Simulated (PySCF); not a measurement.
# C2H7FOSi2: core binding energies at several levels of theory, part 3 of 4

PySCF 2.14.0. Atoms count from 0. The steps go on from the part before.

### 7 Core holes by ΔSCF: HF, X2C

The job: settings as JSON, then the geometry in Å.

```
{"job": {"kind": "xps", "xc": "HF"}, "charge": 0, "multiplicity": 1}
O     -1.172427    -1.501044    -1.316073
Si    -0.023578    -0.307233    -1.165816
C     -0.645919     1.223558    -0.216011
Si     0.138591     0.450929     1.306679
F     -0.975891    -0.503792     2.032565
C      1.232798    -0.632302     0.229512
H     -1.629493    -1.757177    -0.508286
H      0.512441    -0.095997    -2.537593
H     -0.086370     2.122977    -0.530569
H     -1.719361     1.461507    -0.218782
H      0.734548     1.309767     2.368858
H      2.188198    -0.122641     0.008295
H      1.451985    -1.664892     0.537058
```

Level: delta-SCF UKS HF, pcX-2 on the ionised atom, pcseg-1 elsewhere, spin-free X2C.

Output:

```text
ground state, core basis on atom 0 (O), 158 functions
  cycle   1  E = -833.17690757  |g| = 6.96e-01
  cycle   2  E = -833.26318230  |g| = 4.23e-01
  cycle   3  E = -833.29338695  |g| = 6.58e-02
  cycle   4  E = -833.29487642  |g| = 1.09e-02
  cycle   5  E = -833.29492385  |g| = 2.62e-03
  cycle   6  E = -833.29492634  |g| = 1.01e-03
  cycle   7  E = -833.29492667  |g| = 2.78e-04
  E(ground) = -833.29492667 Eh
hole in O 1s of atom 0
  cycle   1  E = -812.72336725  |g| = 2.20e+00
  cycle   2  E = -813.26002530  |g| = 1.13e+00
  cycle   3  E = -813.52607629  |g| = 9.72e-02
  cycle   4  E = -813.52879678  |g| = 2.05e-02
  cycle   5  E = -813.52914105  |g| = 1.10e-02
  cycle   6  E = -813.52926370  |g| = 4.17e-03
  cycle   7  E = -813.52928338  |g| = 1.44e-03
  cycle   8  E = -813.52928548  |g| = 6.32e-04
  cycle   9  E = -813.52928588  |g| = 2.16e-04
  E(ion) = -813.52928588 Eh   <S^2> = 0.7679   hole on atom = 1.000   binding energy = 537.850 eV
ground state, core basis on atom 1 (Si), 169 functions
  cycle   1  E = -833.33949077  |g| = 8.24e-02
  cycle   2  E = -833.33989218  |g| = 2.54e-02
  cycle   3  E = -833.33998377  |g| = 1.08e-02
  cycle   4  E = -833.34000582  |g| = 9.03e-04
  cycle   5  E = -833.34000622  |g| = 3.13e-04
  E(ground) = -833.34000622 Eh
hole in Si 1s of atom 1
  cycle   1  E = -764.37311343  |g| = 4.32e+00
  cycle   2  E = -765.29544732  |g| = 1.03e+00
  cycle   3  E = -765.41454097  |g| = 1.31e-01
  cycle   4  E = -765.42055900  |g| = 4.51e-02
  cycle   5  E = -765.42141169  |g| = 1.00e-02
  cycle   6  E = -765.42148317  |g| = 3.86e-03
  cycle   7  E = -765.42150633  |g| = 1.69e-03
  cycle   8  E = -765.42151324  |g| = 8.41e-04
  cycle   9  E = -765.42151496  |g| = 4.18e-04
  E(ion) = -765.42151496 Eh   <S^2> = 0.7545   hole on atom = 1.000   binding energy = 1848.156 eV
hole in Si 2p of atom 1
  cycle   1  E = -829.08949162  |g| = 1.21e+00
  cycle   2  E = -829.36181078  |g| = 4.39e-01
  cycle   3  E = -829.40816661  |g| = 5.51e-02
  cycle   4  E = -829.40957762  |g| = 2.38e-02
  cycle   5  E = -829.40992775  |g| = 8.82e-03
  cycle   6  E = -829.41002447  |g| = 4.52e-03
  cycle   7  E = -829.41007409  |g| = 2.17e-03
  cycle   8  E = -829.41008866  |g| = 8.53e-04
  cycle   9  E = -829.41009035  |g| = 3.38e-04
  E(ion) = -829.41009035 Eh   <S^2> = 0.7627   hole on atom = 1.002   binding energy = 106.938 eV
  2p3/2 = 106.757 eV   2p1/2 = 107.352 eV
ground state, core basis on atom 2 (C), 158 functions
  cycle   1  E = -833.26410175  |g| = 2.94e-02
  cycle   2  E = -833.26422700  |g| = 5.72e-03
  cycle   3  E = -833.26423558  |g| = 3.05e-03
  cycle   4  E = -833.26423778  |g| = 6.01e-04
  cycle   5  E = -833.26423797  |g| = 2.15e-04
  E(ground) = -833.26423797 Eh
hole in C 1s of atom 2
  cycle   1  E = -822.04957372  |g| = 1.50e+00
  cycle   2  E = -822.39298888  |g| = 8.15e-01
  cycle   3  E = -822.61619176  |g| = 1.08e-01
  cycle   4  E = -822.62100978  |g| = 2.47e-02
  cycle   5  E = -822.62150207  |g| = 1.53e-02
  cycle   6  E = -822.62187790  |g| = 7.84e-03
  cycle   7  E = -822.62202468  |g| = 2.70e-03
  cycle   8  E = -822.62203777  |g| = 9.40e-04
  cycle   9  E = -822.62203923  |g| = 2.59e-04
  E(ion) = -822.62203923 Eh   <S^2> = 0.7849   hole on atom = 1.000   binding energy = 289.589 eV
ground state, core basis on atom 3 (Si), 169 functions
  cycle   1  E = -833.33973169  |g| = 7.77e-02
  cycle   2  E = -833.34010005  |g| = 1.03e-02
  cycle   3  E = -833.34012175  |g| = 3.50e-03
  cycle   4  E = -833.34012513  |g| = 9.09e-04
  cycle   5  E = -833.34012551  |g| = 2.82e-04
  E(ground) = -833.34012551 Eh
hole in Si 1s of atom 3
  cycle   1  E = -764.35687298  |g| = 4.32e+00
  cycle   2  E = -765.28022361  |g| = 1.02e+00
  cycle   3  E = -765.39435578  |g| = 1.36e-01
  cycle   4  E = -765.40029590  |g| = 5.17e-02
  cycle   5  E = -765.40126953  |g| = 9.79e-03
  cycle   6  E = -765.40133966  |g| = 3.66e-03
  cycle   7  E = -765.40136060  |g| = 1.59e-03
  cycle   8  E = -765.40136637  |g| = 8.27e-04
  cycle   9  E = -765.40136799  |g| = 4.07e-04
  E(ion) = -765.40136799 Eh   <S^2> = 0.7543   hole on atom = 1.000   binding energy = 1848.708 eV
hole in Si 2p of atom 3
  cycle   1  E = -829.07228799  |g| = 1.21e+00
  cycle   2  E = -829.34346283  |g| = 4.29e-01
  cycle   3  E = -829.38620481  |g| = 6.15e-02
  cycle   4  E = -829.38767088  |g| = 2.55e-02
  cycle   5  E = -829.38799763  |g| = 7.73e-03
  cycle   6  E = -829.38806176  |g| = 3.60e-03
  cycle   7  E = -829.38808420  |g| = 1.59e-03
  cycle   8  E = -829.38808926  |g| = 6.77e-04
  cycle   9  E = -829.38809001  |g| = 2.47e-04
  E(ion) = -829.38809001 Eh   <S^2> = 0.7563   hole on atom = 1.002   binding energy = 107.540 eV
  2p3/2 = 107.314 eV   2p1/2 = 107.909 eV
ground state, core basis on atom 4 (F), 158 functions
  cycle   1  E = -833.31656157  |g| = 3.92e-02
  cycle   2  E = -833.31667110  |g| = 9.15e-03
  cycle   3  E = -833.31668173  |g| = 4.65e-03
  cycle   4  E = -833.31668474  |g| = 5.68e-04
  cycle   5  E = -833.31668490  |g| = 1.90e-04
  E(ground) = -833.31668490 Eh
hole in F 1s of atom 4
  cycle   1  E = -807.01468561  |g| = 2.56e+00
  cycle   2  E = -807.69233550  |g| = 1.16e+00
  cycle   3  E = -807.90783009  |g| = 7.66e-02
  cycle   4  E = -807.90929601  |g| = 1.70e-02
  cycle   5  E = -807.90947655  |g| = 7.42e-03
  cycle   6  E = -807.90951446  |g| = 2.24e-03
  cycle   7  E = -807.90951819  |g| = 5.12e-04
  cycle   8  E = -807.90951848  |g| = 2.36e-04
  E(ion) = -807.90951848 Eh   <S^2> = 0.7607   hole on atom = 1.000   binding energy = 691.364 eV
```

Run time: 35 s. Hardware: 1 thread of Arm Neoverse V1, shared host; peak memory 0.63 GiB.

Binding energies by hole, beside the orbital energy of the ground state; the difference holds orbital relaxation and, for a density functional, its self-interaction error:

| hole | stands for | environment | ΔSCF (eV; 2p as the shell's mean) | −ε (eV) | ⟨S²⟩ |
| --- | --- | --- | --- | --- | --- |
| O1s on O0 | O0 | oxygen bonded to Si, H | 537.85 | 559.8 | 0.768 |
| Si1s on Si1 | Si1 |  | 1848.16 | 1876.7 | 0.754 |
| Si2p on Si1 | Si1 |  | 106.96 | 115.7 | 0.763 |
| C1s on C2 | C2, C5 | sp3 CH2 bonded to 2 Si | 289.59 | 305.2 | 0.785 |
| Si1s on Si3 | Si3 |  | 1848.71 | 1877.1 | 0.754 |
| Si2p on Si3 | Si3 |  | 107.51 | 116.1 | 0.756 |
| F1s on F4 | F4 | fluorine bonded to Si | 691.36 | 715.7 | 0.761 |

Each hole run stands for the others of its class of like atoms.

With the spin-orbit splitting: Si1 2p3/2 106.76, 2p1/2 107.35 eV; Si3 2p3/2 107.31, 2p1/2 107.91 eV. The table gives each 2p level as the mean over the whole 2p shell (two parts 2p3/2, one part 2p1/2), which differs a little from the single hole in the log.

### 8 X-ray photoelectron lines: SCAN, X2C

Same as in step 7 but for these lines:

```diff
@@ -1,2 +1,2 @@
-{"job": {"kind": "xps", "xc": "HF"}, "charge": 0, "multiplicity": 1}
+{"job": {"kind": "xps", "basis": "pcX-1"}, "charge": 0, "multiplicity": 1}
 O     -1.172427    -1.501044    -1.316073
```

Level: delta-SCF UKS SCAN, pcX-1 on the ionised atom, pcseg-1 elsewhere, spin-free X2C.

Output:

```text
ground state, core basis on atom 0 (O), 137 functions
  cycle   1  E = -835.47946002  |g| = 1.04e+00
  cycle   2  E = -835.06484511  |g| = 1.79e+00
  cycle   3  E = -835.67493828  |g| = 2.57e-01
  cycle   4  E = -835.68897763  |g| = 6.89e-02
  cycle   5  E = -835.69025614  |g| = 1.32e-02
  cycle   6  E = -835.69030242  |g| = 3.96e-03
  cycle   7  E = -835.69030975  |g| = 1.30e-03
  cycle   8  E = -835.69030780  |g| = 2.48e-04
  E(ground) = -835.75315282 Eh
hole in O 1s of atom 0
  cycle   1  E = -815.09259864  |g| = 2.21e+00
  cycle   2  E = -813.99204010  |g| = 2.36e+00
  cycle   3  E = -815.76218323  |g| = 5.30e-01
  cycle   4  E = -815.86039945  |g| = 2.44e-01
  cycle   5  E = -815.89194125  |g| = 8.79e-02
  cycle   6  E = -815.89597965  |g| = 2.30e-02
  cycle   7  E = -815.89619522  |g| = 1.00e-02
  cycle   8  E = -815.89622388  |g| = 4.67e-03
  cycle   9  E = -815.89623360  |g| = 8.09e-04
  cycle  10  E = -815.89623321  |g| = 3.64e-04
  E(ion) = -815.96132539 Eh   <S^2> = 0.7611   hole on atom = 1.000   binding energy = 538.563 eV
ground state, core basis on atom 1 (Si), 149 functions
  cycle   1  E = -835.78661183  |g| = 1.83e-01
  cycle   2  E = -835.78663149  |g| = 4.06e-02
  cycle   3  E = -835.78647581  |g| = 4.21e-02
  cycle   4  E = -835.78675760  |g| = 1.25e-02
  cycle   5  E = -835.78678583  |g| = 7.80e-04
  cycle   6  E = -835.78678596  |g| = 2.22e-04
  E(ground) = -835.81120603 Eh
hole in Si 1s of atom 1
  cycle   1  E = -766.83625293  |g| = 4.35e+00
  cycle   2  E = -766.92423900  |g| = 2.14e+00
  cycle   3  E = -767.48835440  |g| = 8.43e-01
  cycle   4  E = -767.84459362  |g| = 3.32e-01
  cycle   5  E = -767.87766303  |g| = 1.71e-01
  cycle   6  E = -767.89005423  |g| = 3.22e-02
  cycle   7  E = -767.89040801  |g| = 1.72e-02
  cycle   8  E = -767.89057613  |g| = 3.22e-03
  cycle   9  E = -767.89058047  |g| = 2.19e-03
  cycle  10  E = -767.89058112  |g| = 2.76e-04
  E(ion) = -767.92382639 Eh   <S^2> = 0.7522   hole on atom = 1.000   binding energy = 1847.310 eV
hole in Si 2p of atom 1
  cycle   1  E = -831.49498003  |g| = 1.23e+00
  cycle   2  E = -831.32391284  |g| = 1.14e+00
  cycle   3  E = -831.76259242  |g| = 3.14e-01
  cycle   4  E = -831.80982162  |g| = 1.22e-01
  cycle   5  E = -831.81364889  |g| = 6.03e-02
  cycle   6  E = -831.81529496  |g| = 1.33e-02
  cycle   7  E = -831.81538761  |g| = 3.99e-03
  cycle   8  E = -831.81539727  |g| = 1.04e-03
  cycle   9  E = -831.81539581  |g| = 4.47e-04
  E(ion) = -831.85164664 Eh   <S^2> = 0.7513   hole on atom = 1.002   binding energy = 107.745 eV
  2p3/2 = 107.496 eV   2p1/2 = 108.119 eV
ground state, core basis on atom 2 (C), 137 functions
  cycle   1  E = -835.68713388  |g| = 4.70e-02
  cycle   2  E = -835.68683016  |g| = 5.62e-02
  cycle   3  E = -835.68764928  |g| = 8.55e-03
  cycle   4  E = -835.68766329  |g| = 4.09e-03
  cycle   5  E = -835.68766702  |g| = 8.98e-04
  cycle   6  E = -835.68766922  |g| = 2.73e-04
  E(ground) = -835.75368879 Eh
hole in C 1s of atom 2
  cycle   1  E = -824.45812025  |g| = 1.51e+00
  cycle   2  E = -823.70516475  |g| = 1.84e+00
  cycle   3  E = -824.97207056  |g| = 4.01e-01
  cycle   4  E = -825.01018687  |g| = 2.75e-01
  cycle   5  E = -825.03716867  |g| = 6.13e-02
  cycle   6  E = -825.03839984  |g| = 2.38e-02
  cycle   7  E = -825.03870413  |g| = 3.90e-03
  cycle   8  E = -825.03871461  |g| = 2.16e-03
  cycle   9  E = -825.03871705  |g| = 1.19e-03
  cycle  10  E = -825.03871758  |g| = 5.87e-04
  cycle  11  E = -825.03871873  |g| = 1.20e-04
  E(ion) = -825.10345943 Eh   <S^2> = 0.7681   hole on atom = 1.000   binding energy = 289.808 eV
ground state, core basis on atom 3 (Si), 149 functions
  cycle   1  E = -835.78699037  |g| = 1.85e-01
  cycle   2  E = -835.78662559  |g| = 6.13e-02
  cycle   3  E = -835.78636600  |g| = 6.56e-02
  cycle   4  E = -835.78743731  |g| = 9.29e-03
  cycle   5  E = -835.78744716  |g| = 4.02e-03
  cycle   6  E = -835.78745164  |g| = 2.70e-04
  E(ground) = -835.81100920 Eh
hole in Si 1s of atom 3
  cycle   1  E = -766.82033442  |g| = 4.35e+00
  cycle   2  E = -764.72817211  |g| = 2.66e+00
  cycle   3  E = -762.08030522  |g| = 2.86e+00
  cycle   4  E = -767.62682360  |g| = 7.33e-01
  cycle   5  E = -767.72511086  |g| = 6.50e-01
  cycle   6  E = -767.86139686  |g| = 1.39e-01
  cycle   7  E = -767.87113124  |g| = 6.61e-02
  cycle   8  E = -767.87305932  |g| = 2.28e-02
  cycle   9  E = -767.87335332  |g| = 8.47e-03
  cycle  10  E = -767.87339111  |g| = 1.79e-03
  cycle  11  E = -767.87339237  |g| = 7.04e-04
  cycle  12  E = -767.87339287  |g| = 1.42e-04
  E(ion) = -767.90641329 Eh   <S^2> = 0.7523   hole on atom = 1.000   binding energy = 1847.778 eV
hole in Si 2p of atom 3
  cycle   1  E = -831.47851375  |g| = 1.23e+00
  cycle   2  E = -831.26978214  |g| = 1.18e+00
  cycle   3  E = -831.73002255  |g| = 3.69e-01
  cycle   4  E = -831.79184837  |g| = 1.33e-01
  cycle   5  E = -831.79595028  |g| = 5.91e-02
  cycle   6  E = -831.79752352  |g| = 1.68e-02
  cycle   7  E = -831.79766454  |g| = 3.92e-03
  cycle   8  E = -831.79767416  |g| = 9.90e-04
  cycle   9  E = -831.79767397  |g| = 5.62e-04
  cycle  10  E = -831.79767421  |g| = 1.00e-04
  E(ion) = -831.83329951 Eh   <S^2> = 0.7512   hole on atom = 1.003   binding energy = 108.239 eV
  2p3/2 = 107.959 eV   2p1/2 = 108.585 eV
ground state, core basis on atom 4 (F), 137 functions
  cycle   1  E = -835.68578201  |g| = 4.98e-02
  cycle   2  E = -835.68578350  |g| = 3.62e-02
  cycle   3  E = -835.68610262  |g| = 1.23e-02
  cycle   4  E = -835.68612227  |g| = 6.10e-03
  cycle   5  E = -835.68613182  |g| = 3.46e-04
  E(ground) = -835.75462795 Eh
hole in F 1s of atom 4
  cycle   1  E = -809.35779251  |g| = 2.57e+00
  cycle   2  E = -809.29701920  |g| = 2.08e+00
  cycle   3  E = -810.19757306  |g| = 3.18e-01
  cycle   4  E = -810.21658620  |g| = 1.86e-01
  cycle   5  E = -810.23729909  |g| = 3.08e-02
  cycle   6  E = -810.23775951  |g| = 1.10e-02
  cycle   7  E = -810.23782119  |g| = 4.06e-03
  cycle   8  E = -810.23782543  |g| = 2.16e-03
  cycle   9  E = -810.23782691  |g| = 3.06e-04
  E(ion) = -810.31125567 Eh   <S^2> = 0.7560   hole on atom = 1.000   binding energy = 692.349 eV
```

It took 41 s on 1 thread of Arm Neoverse V1, shared host; peak memory 0.5 GiB.

Binding energies by hole, beside the orbital energy of the ground state; the difference holds orbital relaxation and, for a density functional, its self-interaction error:

```csv
hole,stands for,environment,ΔSCF (eV; 2p as the shell's mean),−ε (eV),⟨S²⟩
O1s on O0,O0,"oxygen bonded to Si, H",538.56,516.5,0.761
Si1s on Si1,Si1,,1847.31,1794.1,0.752
Si2p on Si1,Si1,,107.70,96.8,0.751
C1s on C2,"C2, C5",sp3 CH2 bonded to 2 Si,289.81,273.2,0.768
Si1s on Si3,Si3,,1847.78,1794.5,0.752
Si2p on Si3,Si3,,108.17,97.3,0.751
F1s on F4,F4,fluorine bonded to Si,692.35,665.9,0.756
```

Each hole run stands for the others of its class of like atoms.

With the spin-orbit splitting: Si1 2p3/2 107.50, 2p1/2 108.12 eV; Si3 2p3/2 107.96, 2p1/2 108.59 eV. The table gives each 2p level as the mean over the whole 2p shell (two parts 2p3/2, one part 2p1/2), which differs a little from the single hole in the log.

(Continued in part 4 of 4.)
